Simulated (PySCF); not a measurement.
# CH6N2OSi2: the cost of one run

The runs use PySCF 2.14.0, with density-fitted response routines of our own; the level of theory stands in each step. All values are computed, except where a source is named. Atoms count from 0, in the outputs and in this text.

## (1) The molecule as given

12 atoms, charge 0, multiplicity 1; geometry from: PBE0-D3(BJ)/def2-SVP.

Bonds of the start (Å): O0–C1 1.21, C1–N2 1.36, N2–Si3 1.77, Si3–N4 1.74, N4–Si5 1.75, Si5–N2 1.78, C1–H6 1.12, Si3–H7 1.49, Si3–H8 1.49, N4–H9 1.01, Si5–H10 1.49, Si5–H11 1.49.

## (2) X-ray photoelectron lines: SCAN, X2C

The job: settings as JSON, then the geometry in Å.

```
{"job": {"kind": "xps"}, "charge": 0, "multiplicity": 1}
O      2.590789     0.034676     1.111441
C      1.734760    -0.719423     0.711011
N      0.537450    -0.307062     0.212455
Si    -0.953542    -0.993731    -0.458119
N     -1.485711     0.655080    -0.606906
Si    -0.028984     1.375821     0.048213
H      1.870162    -1.828172     0.722101
H     -0.758532    -1.749411    -1.731492
H     -1.714382    -1.863336     0.487954
H     -2.348613     1.059612    -0.939577
H     -0.192696     2.105777     1.336472
H      0.768187     2.205690    -0.897760
```

Level: delta-SCF UKS SCAN, pcX-2 on the ionised atom, pcseg-1 elsewhere, spin-free X2C.

Launch:

```console
> OMP_NUM_THREADS=1 python probes_run.py task.json out
```

This one command runs all jobs of the session in turn.

Q: Estimate the wall time and peak memory of this first job on 1 thread of Intel Xeon Platinum 8488C, shared host.

About 45 s, with a peak of 0.55 GiB.
